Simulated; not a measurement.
# Nb3Tl: a trial structure relaxed, part 2 of 3

Where does Nb3Tl go from the start given, Ni3Sn (D0_19) type (P6_3/mmc, No. 194)?

DFT PBE, scalar-relativistic, plane waves, PAW. The steps go on from the part before.

### Step 3. Rough relaxation on the coarse mesh

File input.yaml:

```yaml
crystal:
  lattice:
    - [5.9958991318, 0.0, 0.0]
    - [-2.9979495659, 5.1926009667, 0.0]
    - [0.0, 0.0, 4.8126341745]
  atoms:
    - { symbol: Nb, position: [0.833, 0.666, 0.25] }
    - { symbol: Nb, position: [0.167, 0.833, 0.75] }
    - { symbol: Nb, position: [0.334, 0.167, 0.25] }
    - { symbol: Nb, position: [0.167, 0.334, 0.75] }
    - { symbol: Nb, position: [0.833, 0.167, 0.25] }
    - { symbol: Nb, position: [0.666, 0.833, 0.75] }
    - { symbol: Tl, position: [0.3333333333, 0.6666666667, 0.25] }
    - { symbol: Tl, position: [0.6666666667, 0.3333333333, 0.75] }
basis:
  ecutwfc: 420
kpoints:
  mp_grid: { grid: [3, 3, 4] }
hamiltonian:
  xc: pbe
scf:
  occupations: { method: gaussian, width: 0.1 }
  lower_state_search: "off"
output:
  forces: true
  stress: true
  eigenvalues: true
relax:
  adjacent_minimum: "off"
  f_tol: 0.04
  max_steps: 70
  cell: { stress_tol: 0.4 }
```

Run with:

```
$ dft run input.yaml --threads 1 --pin off --max-ram 2560MiB --backend cpu --events-out ev --progress --plain --runs-dir out
```

The log of the run:

```text
Warning: RAYON_NUM_THREADS=1 ignored (pool sized by the plan → 1); use --threads N
Engine: dft, x86_64-unknown-linux-gnu
Pseudopotentials: kind: paw
Pseudopotential: Nb, paw, valence charge 13, recommended cutoff 420 eV (normal), Nb.paw
Pseudopotential: Tl, paw, valence charge 13, recommended cutoff 420 eV (normal), Tl.paw
Functional definition: PBE
  parameter kappa = 0.804
  parameter beta = 0.06672455060314922
  exchange = pbe_x(kappa = kappa, mu = beta*pi^2/3)
  correlation = pbe_c(beta = beta)
Crystal: 8 atoms, lattice volume = 149.838 Å³
Basis set: ecut = 420 eV, 2879 PW (Γ), exchange–correlation on 90×90×72 points (8 copies of the dense FFT grid, shifted against one another)
Bands: 63, of which v1, the nominal top of the filled ones, is band 52 counted from 1 (51 counted from 0)
Symmetry: 24 space group operations
Space group: P63/mmc (ITA 194), of the structure as read, at distance tolerance 5.3e-5 Å
k-points: 9 of 36
Non-local potential: Nb, projectors of the file, l = 0: 3, l = 1: 2, l = 2: 2, l = 3: 1
Non-local potential: Tl, projectors of the file, l = 0: 2, l = 1: 2, l = 2: 2, l = 3: 1
PAW form: soft (Blöchl's): semilocal exchange-correlation on the pseudo side does not see the compensation charge
PAW one-centre angular grid: Nb, 590 points (default); XC on 64 Gauss nodes
PAW one-centre angular grid: Tl, 590 points (default); XC on 64 Gauss nodes
Initial density: superposition of atomic densities (neutral atoms: chi_scale 0, normalization atom), corrected by the library's trained network
Initial wavefunctions: pseudopotential atomic-orbital guess
Functional: x = pbe(κ = 0.804, μ = 0.2195149727645171), c = pbe(β = 0.06672455060314922)
SCF iter   1: F=—  HF=-50199.709485 eV  |F-HF|=—  |Δ(HF+E_count)|=         —  Δρ=4.75e-3  dr2=9.33e-2  ethr=1.77e-3  ⟨swp⟩=5.4  Hψ=2150  notcnv=0
preconditioner: auto → Kerker (q_TF=auto, 2.567 Å⁻¹)  [metal: Δε(μ)=0.081 eV  Ē_g=7.259 eV  σ=0.100 eV  W_gap=0.38  n_scr=44 (ndim 8)  ℏωp=22.7 eV  f_vac=0.000  D(μ)=12.30/eV (n_scr^D=136)]
SCF iter   2: F=—  HF=-50199.694967 eV  |F-HF|=—  |Δ(HF+E_count)|=   1.45e-2  Δρ=2.57e-3  dr2=3.03e-2  ethr=8.97e-5  ⟨swp⟩=1.1  Hψ=658  notcnv=0
SCF iter   3: F=—  HF=-50199.688614 eV  |F-HF|=—  |Δ(HF+E_count)|=   6.35e-3  Δρ=3.83e-4  dr2=4.37e-4  ethr=2.91e-5  ⟨swp⟩=2.0  Hψ=701  notcnv=0
SCF iter   4: F=—  HF=-50199.688504 eV  |F-HF|=—  |Δ(HF+E_count)|=   1.09e-4  Δρ=1.10e-4  dr2=1.67e-5  ethr=4.20e-7  ⟨swp⟩=2.0  Hψ=706  notcnv=0
SCF iter   5: F=—  HF=-50199.688686 eV  |F-HF|=—  |Δ(HF+E_count)|=   1.82e-4  Δρ=1.79e-5  dr2=4.76e-7  ethr=1.61e-8  ⟨swp⟩=2.0  Hψ=708  notcnv=0
SCF iter   6: F=-50199.688686 eV  HF=-50199.688686 eV  |F-HF|=7.23e-9  |Δ(HF+E_count)|=   7.16e-8  Δρ=3.78e-6  dr2=1.89e-8  ethr=9.62e-11  ⟨swp⟩=8.9  Hψ=2197  notcnv=0
SCF 1 converged in 6 iterations: F = -50199.688686 eV  dr2 = 1.89e-8
relax step   1: F+E_penalty+E_count = -50199.68868596 eV  Δ(F+E_penalty+E_count) = +0.000e0 eV  max|allowed force component| = 1.089e0 eV/Å  Δτ_max = 0.0000 Å  P = +3.719 GPa  Ω = 149.838 Å³  (6 SCF iters, dr2 threshold 1.00e-7 eV, accepted)
Crystal: 8 atoms, lattice volume = 160.529 Å³
Basis set: ecut = 420 eV, 3143 PW (Γ), exchange–correlation on 90×90×72 points (8 copies of the dense FFT grid, shifted against one another)
Initial density: handed on by an earlier stage of this run
Initial wavefunctions: those handed on with the density
iter 1 solved again at ethr=1.98e-3 eV; its pass at ethr=3.10e-3 eV (dr2=2.06e0 eV) is discarded
SCF iter   1: F=—  HF=-50200.115415 eV  |F-HF|=—  |Δ(HF+E_count)|=         —  Δρ=2.80e-2  dr2=2.10e0  ethr=1.98e-3  ⟨swp⟩=1.0  Hψ=2881  notcnv=0
preconditioner: auto → Kerker (q_TF=auto, 2.538 Å⁻¹)  [metal: Δε(μ)=0.055 eV  Ē_g=7.184 eV  σ=0.100 eV  W_gap=0.30  n_scr=46 (ndim 8)  ℏωp=21.9 eV  f_vac=0.000  D(μ)=14.10/eV (n_scr^D=162)]
SCF iter   2: F=—  HF=-50199.905271 eV  |F-HF|=—  |Δ(HF+E_count)|=   2.10e-1  Δρ=1.68e-2  dr2=8.29e-1  ethr=1.98e-3  ⟨swp⟩=1.4  Hψ=577  notcnv=0
SCF iter   3: F=—  HF=-50199.777108 eV  |F-HF|=—  |Δ(HF+E_count)|=   1.28e-1  Δρ=2.04e-3  dr2=4.99e-3  ethr=7.97e-4  ⟨swp⟩=2.0  Hψ=808  notcnv=0
SCF iter   4: F=—  HF=-50199.776879 eV  |F-HF|=—  |Δ(HF+E_count)|=   2.29e-4  Δρ=5.65e-4  dr2=6.84e-4  ethr=4.80e-6  ⟨swp⟩=2.6  Hψ=1018  notcnv=0  defer=1
SCF iter   5: F=—  HF=-50199.776987 eV  |F-HF|=—  |Δ(HF+E_count)|=   1.07e-4  Δρ=9.24e-5  dr2=1.10e-5  ethr=6.57e-7  ⟨swp⟩=2.0  Hψ=696  notcnv=0  defer=1
SCF iter   6: F=-50199.776989 eV  HF=-50199.776989 eV  |F-HF|=6.68e-8  |Δ(HF+E_count)|=   2.28e-6  Δρ=2.01e-5  dr2=6.87e-7  ethr=7.69e-10  ⟨swp⟩=9.4  Hψ=2401  notcnv=0
the search or the solves at the SCF's close seem to have found levels that the self-consistency loop had missed (the run counts 2). By its estimate they hold under 1e-12 electrons; where the run keeps them, the occupations were computed again with them
SCF 2 converged in 6 iterations: F = -50199.776989 eV  dr2 = 6.87e-7
relax step   2: F+E_penalty+E_count = -50199.77698904 eV  Δ(F+E_penalty+E_count) = -8.830e-2 eV  max|allowed force component| = 1.078e0 eV/Å  Δτ_max = 0.1914 Å  P = -0.980 GPa  Ω = 160.529 Å³  energy of the carried Pulay correction = -2.983e-3 eV  (6 SCF iters, dr2 threshold 8.00e-7 eV, accepted)
Crystal: 8 atoms, lattice volume = 157.288 Å³
Basis set: ecut = 420 eV, 3035 PW (Γ), exchange–correlation on 90×90×72 points (8 copies of the dense FFT grid, shifted against one another)
iter 1 solved again at ethr=4.58e-4 eV; its pass at ethr=3.10e-3 eV (dr2=4.77e-1 eV) is discarded
SCF iter   1: F=—  HF=-50200.123550 eV  |F-HF|=—  |Δ(HF+E_count)|=         —  Δρ=1.44e-2  dr2=4.85e-1  ethr=4.58e-4  ⟨swp⟩=1.1  Hψ=2585  notcnv=0
preconditioner: auto → Kerker (q_TF=auto, 2.547 Å⁻¹)  [metal: Δε(μ)=0.107 eV  Ē_g=7.239 eV  σ=0.100 eV  W_gap=0.50  n_scr=46 (ndim 8)  ℏωp=22.2 eV  f_vac=0.000  D(μ)=14.28/eV (n_scr^D=162)]
SCF iter   2: F=—  HF=-50200.075684 eV  |F-HF|=—  |Δ(HF+E_count)|=   4.79e-2  Δρ=8.24e-3  dr2=1.78e-1  ethr=4.58e-4  ⟨swp⟩=1.2  Hψ=569  notcnv=0
SCF iter   3: F=—  HF=-50200.048269 eV  |F-HF|=—  |Δ(HF+E_count)|=   2.74e-2  Δρ=9.12e-4  dr2=1.92e-3  ethr=1.71e-4  ⟨swp⟩=2.0  Hψ=787  notcnv=0
SCF iter   4: F=—  HF=-50200.047920 eV  |F-HF|=—  |Δ(HF+E_count)|=   3.49e-4  Δρ=2.17e-4  dr2=5.28e-5  ethr=1.84e-6  ⟨swp⟩=2.0  Hψ=719  notcnv=0
SCF iter   5: F=—  HF=-50200.048089 eV  |F-HF|=—  |Δ(HF+E_count)|=   1.69e-4  Δρ=4.68e-5  dr2=2.70e-6  ethr=5.07e-8  ⟨swp⟩=2.4  Hψ=807  notcnv=0
SCF iter   6: F=-50200.048090 eV  HF=-50200.048090 eV  |F-HF|=5.54e-9  |Δ(HF+E_count)|=   2.64e-7  Δρ=8.51e-6  dr2=8.88e-8  ethr=7.69e-10  ⟨swp⟩=6.3  Hψ=2062  notcnv=0
SCF 3 converged in 6 iterations: F = -50200.048090 eV  dr2 = 8.88e-8
relax step   3: F+E_penalty+E_count = -50200.04808962 eV  Δ(F+E_penalty+E_count) = -2.711e-1 eV  max|allowed force component| = 2.482e-1 eV/Å  Δτ_max = 0.0946 Å  P = -2.472 GPa  Ω = 157.288 Å³  energy of the carried Pulay correction = -2.101e-3 eV  (6 SCF iters, dr2 threshold 8.00e-7 eV, accepted)
Crystal: 8 atoms, lattice volume = 153.194 Å³
Basis set: ecut = 420 eV, 2939 PW (Γ), exchange–correlation on 90×90×72 points (8 copies of the dense FFT grid, shifted against one another)
iter 1 solved again at ethr=5.86e-5 eV; its pass at ethr=3.10e-3 eV (dr2=6.10e-2 eV) is discarded
SCF iter   1: F=—  HF=-50200.075534 eV  |F-HF|=—  |Δ(HF+E_count)|=         —  Δρ=4.02e-3  dr2=6.39e-2  ethr=5.86e-5  ⟨swp⟩=1.0  Hψ=2494  notcnv=0
preconditioner: auto → Kerker (q_TF=auto, 2.558 Å⁻¹)  [metal: Δε(μ)=0.088 eV  Ē_g=7.279 eV  σ=0.100 eV  W_gap=0.45  n_scr=44 (ndim 8)  ℏωp=22.5 eV  f_vac=0.000  D(μ)=9.77/eV (n_scr^D=94)]
SCF iter   2: F=—  HF=-50200.068832 eV  |F-HF|=—  |Δ(HF+E_count)|=   6.70e-3  Δρ=2.35e-3  dr2=2.45e-2  ethr=5.86e-5  ⟨swp⟩=1.1  Hψ=578  notcnv=0
SCF iter   3: F=—  HF=-50200.064443 eV  |F-HF|=—  |Δ(HF+E_count)|=   4.39e-3  Δρ=3.02e-4  dr2=2.12e-4  ethr=2.35e-5  ⟨swp⟩=2.0  Hψ=722  notcnv=0
SCF iter   4: F=—  HF=-50200.064581 eV  |F-HF|=—  |Δ(HF+E_count)|=   1.37e-4  Δρ=7.37e-5  dr2=6.53e-6  ethr=2.04e-7  ⟨swp⟩=2.0  Hψ=720  notcnv=0
iter 5 did not close the SCF: its close was put off for the readings that it lacked (scf_convergence_deferred on its scf_iter line)
SCF iter   5: F=-50200.064580 eV  HF=-50200.064580 eV  |F-HF|=2.04e-8  |Δ(HF+E_count)|=   2.64e-7  Δρ=1.43e-5  dr2=2.46e-7  ethr=6.28e-9  ⟨swp⟩=2.8  Hψ=939  notcnv=0
SCF iter   6: F=-50200.064580 eV  HF=-50200.064580 eV  |F-HF|=2.47e-10  |Δ(HF+E_count)|=   1.87e-8  Δρ=2.21e-6  dr2=6.44e-9  ethr=2.37e-10  ⟨swp⟩=2.6  Hψ=1954  notcnv=0
SCF 4 converged in 6 iterations: F = -50200.064580 eV  dr2 = 6.44e-9
relax step   4: F+E_penalty+E_count = -50200.06458036 eV  Δ(F+E_penalty+E_count) = -1.649e-2 eV  max|allowed force component| = 1.308e-1 eV/Å  Δτ_max = 0.0204 Å  P = +2.114 GPa  Ω = 153.194 Å³  energy of the carried Pulay correction = -9.591e-4 eV  (6 SCF iters, dr2 threshold 8.00e-7 eV, accepted)
Crystal: 8 atoms, lattice volume = 155.203 Å³
Basis set: ecut = 420 eV, 2987 PW (Γ), exchange–correlation on 90×90×72 points (8 copies of the dense FFT grid, shifted against one another)
iter 1 solved again at ethr=8.82e-6 eV; its pass at ethr=3.10e-3 eV (dr2=9.17e-3 eV) is discarded
SCF iter   1: F=—  HF=-50200.080789 eV  |F-HF|=—  |Δ(HF+E_count)|=         —  Δρ=1.43e-3  dr2=9.10e-3  ethr=8.82e-6  ⟨swp⟩=1.0  Hψ=2478  notcnv=0
preconditioner: auto → Kerker (q_TF=auto, 2.552 Å⁻¹)  [metal: Δε(μ)=0.076 eV  Ē_g=7.287 eV  σ=0.100 eV  W_gap=0.40  n_scr=44 (ndim 8)  ℏωp=22.3 eV  f_vac=0.000  D(μ)=11.09/eV (n_scr^D=130)]
SCF iter   2: F=—  HF=-50200.079771 eV  |F-HF|=—  |Δ(HF+E_count)|=   1.02e-3  Δρ=8.27e-4  dr2=3.37e-3  ethr=8.75e-6  ⟨swp⟩=1.1  Hψ=568  notcnv=0
SCF iter   3: F=—  HF=-50200.079132 eV  |F-HF|=—  |Δ(HF+E_count)|=   6.39e-4  Δρ=1.19e-4  dr2=3.48e-5  ethr=3.24e-6  ⟨swp⟩=2.0  Hψ=726  notcnv=0
SCF iter   4: F=—  HF=-50200.079293 eV  |F-HF|=—  |Δ(HF+E_count)|=   1.62e-4  Δρ=2.93e-5  dr2=1.11e-6  ethr=3.34e-8  ⟨swp⟩=2.0  Hψ=719  notcnv=0
iter 5 did not close the SCF: its close was put off for the readings that it lacked (scf_convergence_deferred on its scf_iter line)
SCF iter   5: F=-50200.079293 eV  HF=-50200.079293 eV  |F-HF|=5.86e-9  |Δ(HF+E_count)|=   1.05e-7  Δρ=5.77e-6  dr2=4.36e-8  ethr=1.07e-9  ⟨swp⟩=3.0  Hψ=1060  notcnv=0
SCF iter   6: F=-50200.079293 eV  HF=-50200.079293 eV  |F-HF|=1.96e-10  |Δ(HF+E_count)|=   1.21e-9  Δρ=9.52e-7  dr2=1.36e-9  ethr=4.20e-11  ⟨swp⟩=1.3  Hψ=1414  notcnv=0
SCF 5 converged in 6 iterations: F = -50200.079293 eV  dr2 = 1.36e-9
relax step   5: F+E_penalty+E_count = -50200.07929333 eV  Δ(F+E_penalty+E_count) = -1.471e-2 eV  max|allowed force component| = 1.137e-2 eV/Å  Δτ_max = 0.0053 Å  P = -0.064 GPa  Ω = 155.203 Å³  energy of the carried Pulay correction = -1.523e-3 eV  (6 SCF iters, dr2 threshold 8.00e-7 eV, accepted)
Initial wavefunctions: pseudopotential atomic-orbital guess (no wavefunctions were taken with the density)
iter 1 solved again at ethr=1.67e-8 eV; its pass at ethr=3.10e-3 eV (dr2=1.74e-5 eV) is discarded
SCF iter   1: F=—  HF=-50200.080668 eV  |F-HF|=—  |Δ(HF+E_count)|=         —  Δρ=7.62e-5  dr2=1.16e-6  ethr=1.67e-8  ⟨swp⟩=3.6  Hψ=3662  notcnv=0
preconditioner: auto → Kerker (q_TF=auto, 2.552 Å⁻¹)  [metal: Δε(μ)=0.060 eV  Ē_g=7.264 eV  σ=0.100 eV  W_gap=0.31  n_scr=44 (ndim 8)  ℏωp=22.3 eV  f_vac=0.000  D(μ)=11.05/eV (n_scr^D=130)]
SCF iter   2: F=—  HF=-50200.080851 eV  |F-HF|=—  |Δ(HF+E_count)|=   1.83e-4  Δρ=3.95e-5  dr2=2.81e-7  ethr=1.12e-9  ⟨swp⟩=2.0  Hψ=657  notcnv=0
SCF iter   3: F=—  HF=-50200.080852 eV  |F-HF|=—  |Δ(HF+E_count)|=   1.74e-6  Δρ=4.26e-6  dr2=6.70e-9  ethr=2.70e-10  ⟨swp⟩=2.9  Hψ=1163  notcnv=0
iter 4 did not close the SCF: its close was put off for the readings that it lacked (scf_convergence_deferred on its scf_iter line)
SCF iter   4: F=-50200.080852 eV  HF=-50200.080852 eV  |F-HF|=5.82e-11  |Δ(HF+E_count)|=   1.20e-8  Δρ=3.98e-7  dr2=1.73e-10  ethr=6.44e-12  ⟨swp⟩=2.0  Hψ=778  notcnv=0
iter 5 did not close the SCF: its close was put off for the readings that it lacked (scf_convergence_deferred on its scf_iter line)
SCF iter   5: F=-50200.080852 eV  HF=-50200.080852 eV  |F-HF|=0.00e0  |Δ(HF+E_count)|=  1.46e-11  Δρ=8.35e-8  dr2=9.17e-12  ethr=1.00e-12  ⟨swp⟩=1.0  Hψ=567  notcnv=0
SCF iter   6: F=-50200.080852 eV  HF=-50200.080852 eV  |F-HF|=1.46e-11  |Δ(HF+E_count)|=  7.28e-12  Δρ=1.49e-8  dr2=4.46e-13  ethr=1.00e-12  ⟨swp⟩=1.9  Hψ=1302  notcnv=0
SCF 6 converged in 6 iterations: F = -50200.080852 eV  dr2 = 4.46e-13
relax step   6: F+E_penalty+E_count = -50200.08085244 eV  Δ(F+E_penalty+E_count) = -1.559e-3 eV  max|allowed force component| = 1.138e-2 eV/Å  Δτ_max = 0.0000 Å  P = -0.066 GPa  Ω = 155.203 Å³  stress off target by 1.19e-1 GPa  SCF on the basis re-selected at this cell (its energy is not comparable with the rows above)  (6 SCF iters)
basis re-selected at this cell: Δ(F+E_penalty+E_count) = -1.559e-3 eV, ΔP = -0.002 GPa vs the last step (what re-selecting the basis moved, of the pressure what is left beyond the Pulay correction that the steps carried, after the strain that the cell walked since its last selection, with what the two solves' SCF thresholds leave and, on support functions, any second-order correction that the steps lacked; it is no measure of the basis error at this ecutwfc). This SCF's stress stands 1.19e-1 GPa from its target on what of the cell is left free (relax.cell.stress_tol is 4.00e-1 GPa) and its largest allowed force component is 1.14e-2 eV/Å (relax.f_tol is 4.00e-2 eV/Å): within both
SCF converged after 6 iterations
Free energy (F): -50200.080852 eV
Harris-Foulkes:  -50200.080852 eV  (|F-HF|=1.46e-11)
Internal energy: -50200.025609 eV  (E = F + TS)
E sigma→0 (E₀):  -50200.053231 eV
Entropy (-TS):   -0.055243 eV (-6.905 meV/atom)
Fermi energy:    16.578717 eV
--- Per-component energies (eV) ---
  E_band       = -347.456883
  E_kinetic    = 3039.291235
  E_local      = -5801.237169  (includes V_loc(G=0)·N_el)
  E_nonlocal   = 1354.067649
  E_hartree    = 1911.491760
  E_xc         = -1511.862267
  E_vxc        = -1559.651101  (∫ρ·V_xc dr)
  E_paw        = -38776.565083  (= ΣΔE_a)
  E_vpaw       = -1202.911110  (= ΣTr[D̂ρ^β])
  E_aug_tail   = 0.000105  (compensation charges beyond the density's cutoff)
  E_ewald      = -10415.211839
  E_smearing   = -0.055243  (= −TS)
  E_closure    = -0.000000  (closes the sum)
  Σ components = -50200.080852   (vs F -50200.080852, Δ=0.00e0)
--- Forces (eV/Å), atoms counted from 1 ---
  atom   1  Nb     0.00000000     0.01138173     0.00000000
  atom   2  Nb    -0.00985687     0.00569086     0.00000000
  atom   3  Nb    -0.00985687    -0.00569086     0.00000000
  atom   4  Nb     0.00000000    -0.01138173     0.00000000
  atom   5  Nb     0.00985687    -0.00569086     0.00000000
  atom   6  Nb     0.00985687     0.00569086     0.00000000
  atom   7  Tl    -0.00000000    -0.00000000     0.00000000
  atom   8  Tl     0.00000000     0.00000000     0.00000000
  max |Σ_I F_I| component: 2.60e-17 eV/Å
--- Stress (GPa, compression-positive) ---
       -0.039867      -0.000000       0.000000
        0.000000      -0.039867       0.000000
        0.000000       0.000000      -0.119445
  P = ⅓ Tr σ = -0.0664 GPa (-0.664 kbar)
--- Band table (eV; the first three rows and the last of 9) ---
  k-point 0: bands = ["-38.0989", "-37.9535", "-37.9535", "-37.9512", "-37.8813", "-37.8813", "-14.6327", "-14.5859", "-14.4269", "-14.3418", "-14.3418", "-14.2703", "-14.2703", "-14.2417", "-14.2417", "-14.0085", "-13.7989", "-13.7989", "-13.7394", "-13.6749", "-13.6749", "-13.6673", "-13.6673", "-13.6665", "5.0772", "5.0772", "5.0964", "5.1336", "5.1336", "5.1336", "5.1336", "5.1447", "5.2745", "5.2745", "7.7407", "9.4541", "13.0010", "13.5549", "14.1036", "14.1806", "14.1806", "14.3760", "14.3760", "14.8979", "14.8979", "15.3575", "15.3575", "15.7236", "15.7533", "16.3839", "16.4541", "16.7212", "16.7212", "16.7352", "16.7352", "18.8545", "18.8545", "19.0024", "19.0024", "19.0798", "19.0798", "19.4158", "19.4951"]
  k-point 1: bands = ["-38.0775", "-37.9730", "-37.9430", "-37.9430", "-37.8919", "-37.8919", "-14.6205", "-14.5805", "-14.4600", "-14.4600", "-14.3551", "-14.3551", "-14.3322", "-14.0415", "-14.0415", "-13.9700", "-13.7896", "-13.7896", "-13.7884", "-13.7797", "-13.6715", "-13.6715", "-13.6698", "-13.6698", "5.0783", "5.0783", "5.0812", "5.0812", "5.1135", "5.1511", "5.1919", "5.1919", "5.2547", "5.2547", "8.1220", "9.2726", "12.8419", "13.4271", "13.8943", "14.2881", "14.2881", "14.3221", "14.3221", "14.8961", "14.8961", "15.0564", "15.4821", "15.4821", "15.8668", "16.4187", "16.4187", "16.9410", "17.0876", "17.0876", "17.4785", "18.5154", "18.5154", "18.6588", "18.6588", "18.7151", "19.2632", "19.2632", "19.3864"]
  k-point 2: bands = ["-38.0255", "-38.0255", "-37.9175", "-37.9175", "-37.9175", "-37.9175", "-14.5950", "-14.5950", "-14.4681", "-14.4681", "-14.4681", "-14.4681", "-14.0706", "-14.0706", "-13.8757", "-13.8757", "-13.8466", "-13.8466", "-13.8466", "-13.8466", "-13.6755", "-13.6755", "-13.6755", "-13.6755", "5.0739", "5.0739", "5.0739", "5.0739", "5.1440", "5.1440", "5.2228", "5.2228", "5.2228", "5.2228", "8.8533", "8.8533", "12.4944", "12.4944", "14.2762", "14.2762", "14.2762", "14.2762", "15.0610", "15.0610", "15.3497", "15.3497", "15.3497", "15.3497", "16.2929", "16.2929", "16.5724", "16.5724", "16.5724", "16.5724", "18.3117", "18.3117", "18.4589", "18.4589", "18.4589", "18.4589", "18.9911", "18.9911", "19.5373"]
  k-point 8: bands = ["-38.0054", "-38.0054", "-37.9378", "-37.9378", "-37.9175", "-37.9175", "-14.4506", "-14.4506", "-14.4420", "-14.4420", "-14.4138", "-14.4138", "-14.0236", "-14.0236", "-13.9432", "-13.9432", "-13.9046", "-13.9046", "-13.8445", "-13.8445", "-13.7901", "-13.7901", "-13.7431", "-13.7431", "5.1463", "5.1463", "5.1865", "5.1865", "5.1922", "5.1922", "5.1980", "5.1980", "5.2256", "5.2256", "9.5547", "9.5547", "12.6374", "12.6374", "13.7147", "13.7147", "13.9017", "13.9017", "14.9041", "14.9041", "15.0158", "15.0158", "15.3575", "15.3575", "15.6364", "15.6364", "16.0661", "16.0661", "17.0393", "17.0393", "17.2859", "17.2859", "18.6099", "18.6099", "18.7400", "18.7400", "19.0572", "19.0572", "19.4180"]
--- Relaxed structure (5 steps of the walk, 5 accepted, 1 SCFs on fresh bases) ---
  F+E_penalty+E_count = -50200.08085244 eV   max|allowed force component| = 1.138e-2 eV/Å   (the final SCF, on the basis selected at the relaxed cell)
  cell:  # Å, volume = 155.2034 Å³
    - [6.037775222706541, 0.0, 0.0]
    - [-3.0188876113532706, 5.228866725204112, 0.0]
    - [0.0, 0.0, 4.916053944207704]
  atoms:
    - { symbol: Nb, position: [0.843760390740055, 0.68752078148011, 0.24999999999999997] }
    - { symbol: Nb, position: [0.1562396092599449, 0.8437603907400548, 0.7499999999999999] }
    - { symbol: Nb, position: [0.31247921851988997, 0.15623960925994496, 0.24999999999999997] }
    - { symbol: Nb, position: [0.15623960925994496, 0.3124792185198899, 0.7499999999999999] }
    - { symbol: Nb, position: [0.8437603907400552, 0.15623960925994496, 0.24999999999999997] }
    - { symbol: Nb, position: [0.6875207814801099, 0.8437603907400548, 0.7499999999999999] }
    - { symbol: Tl, position: [0.33333333333333326, 0.6666666666666666, 0.24999999999999997] }
    - { symbol: Tl, position: [0.6666666666666666, 0.3333333333333333, 0.7499999999999999] }
```

It took 28 s on 1 thread of AMD EPYC 7R43 (Zen 3), shared host; peak memory 0.51 GiB.

The steps of the relaxation:

```csv
step,E - E(step 1) (eV/cell),largest force component (eV/Å),pressure (GPa),volume (Å³)
1,0.0000,1.0888,3.72,149.84
2,-0.0883,1.0779,-0.98,160.53
3,-0.3594,0.2482,-2.47,157.29
4,-0.3759,0.1308,2.11,153.19
5,-0.3906,0.0114,-0.06,155.20
6,-0.3922,0.0114,-0.07,155.20
```

Step 1 is the start. Step 6 repeats the geometry before it on a plane-wave basis chosen anew for that cell, so its energy need not be comparable with the rows above.

|  | before | after | change |
| --- | --- | --- | --- |
| a (Å) | 5.996 | 6.038 | +0.7 % |
| b (Å) | 5.996 | 6.038 | +0.7 % |
| c (Å) | 4.813 | 4.916 | +2.1 % |
| volume (Å³/atom) | 18.73 | 19.40 | +3.6 % |
| shortest distance (Å) | 2.962 | 2.830 | -4.5 % |
| space group (0.01 Å) | P6_3/mmc | P6_3/mmc | same |

The run keeps the 24 symmetry operations of the start, so it could not have lowered the symmetry.

[end of part 2 of 3]
